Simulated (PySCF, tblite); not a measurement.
# C₃H₅BrF₂Si: geometry, infrared bands and NMR shifts

Wanted: the infrared bands and NMR shifts of C₃H₅BrF₂Si (`C=C(C)[Si](F)(F)Br`), by calculation.

The runs use tblite 0.8.0 and PySCF 2.14.0, with density-fitted response routines of our own; the level of theory stands in each step. All values are computed, except where a source is named. Atoms are numbered from 0 throughout.

**1. Starting geometry**

12 atoms, charge 0, multiplicity 1; geometry from: force field or distance geometry start.

Bonds of the start (Å): C0–C1 1.32, C1–C2 1.48, C1–Si3 1.84, Si3–F4 1.69, Si3–F5 1.68, Si3–Br6 2.26, C0–H7 1.09, C0–H8 1.09, C2–H9 1.13, C2–H10 1.10, C2–H11 1.12.

**2. Optimising the geometry with GFN2-xTB**

What the job is given:

```
{"job": {"kind": "relax", "xc": "GFN2-xTB", "basis": "xTB"}, "charge": 0, "multiplicity": 1}
C     -0.386800     1.333500    -0.659800
C     -0.215300     0.157900    -0.079400
C     -1.382700    -0.730300     0.126300
Si     1.466500    -0.343000     0.470400
F      1.800100    -1.966900     0.150600
F      1.749600    -0.092200     2.110400
Br     2.996600     0.841700    -0.691600
H     -1.359500     1.687200    -0.997700
H      0.475100     1.983500    -0.801500
H     -1.652800    -1.158100    -0.881300
H     -1.204100    -1.573200     0.806900
H     -2.285400    -0.140700     0.420800
```

On the command line:

```sh
$ OMP_NUM_THREADS=1 python probes_run.py task.json out
```

One launch serves the whole session: the jobs run in the order shown.

**Question.** This job is followed by: GFN2-xTB harmonic vibrations, gas phase; GIAO PBE0/pcSseg-1 NMR shielding, non-relativistic, gas phase. What will the session give for the following? strongest single infrared mode (GFN2-xTB); zero-point energy (GFN2-xTB); 13C shifts against TMS (PBE0/pcSseg-1); 1H shifts against TMS (PBE0/pcSseg-1, means over atoms taken as alike); 29Si shifts against TMS (PBE0/pcSseg-1); 19F shifts against CFCl3 (PBE0/pcSseg-1, means over atoms taken as alike); 79Br shifts against HBr (PBE0/pcSseg-1); surface potential, least and greatest.

**Answer**, as computed:

```
                                                                 quantity                   value
                                strongest single infrared mode (GFN2-xTB)    879 cm⁻¹, 220 km/mol
                                             zero-point energy (GFN2-xTB)           47.9 kcal/mol
                                   13C shifts against TMS (PBE0/pcSseg-1)  145.4, 144.1, 24.0 ppm
   1H shifts against TMS (PBE0/pcSseg-1, means over atoms taken as alike)    6.36, 6.13, 2.15 ppm
                                  29Si shifts against TMS (PBE0/pcSseg-1)               -17.8 ppm
19F shifts against CFCl3 (PBE0/pcSseg-1, means over atoms taken as alike)              -130.3 ppm
                                  79Br shifts against HBr (PBE0/pcSseg-1)                  17 ppm
                                    surface potential, least and greatest      -0.88 V and 1.21 V
```

What this shows: Relaxing lowered the energy by 0.476 eV in 103 steps; the close pair that moved most is Si3–F4, from 1.688 to 1.595 Å. All 30 modes are real, so the xTB geometry is a minimum. The strongest single mode, at 879 cm⁻¹, has its largest shares on Si3, F5 and F4 (the list is cut at 3 atoms). GFN2-xTB is a fitted tight-binding method: band positions and strengths are rough. Its intensities can rank the bands wrongly. C1 (fully substituted alkene carbon) lies farthest downfield among carbon, at 145.4 ppm; an sp2 carbon of a C=C bond. At PBE0/pcSseg-1: Shielding is most anisotropic at Br6 (span 640 ppm, paramagnetic term -521 ppm). At PBE0/pcSseg-1, counted by nearest atom on the grid, the HOMO lies on C0, C1 about 35 % each; Br6 6 %, the LUMO on C0, C1 about 29 % each; Si3 12 %. Spin-orbit coupling is left out, which matters for shieldings and couplings at and beside the heavy atoms.

Wall time with 12 atoms in the input: PBE0/pcSseg-1 NMR shielding in PySCF, 54 s, on one thread of Arm Neoverse N1. Time covers all that its run computed. The hosts were shared with other jobs.
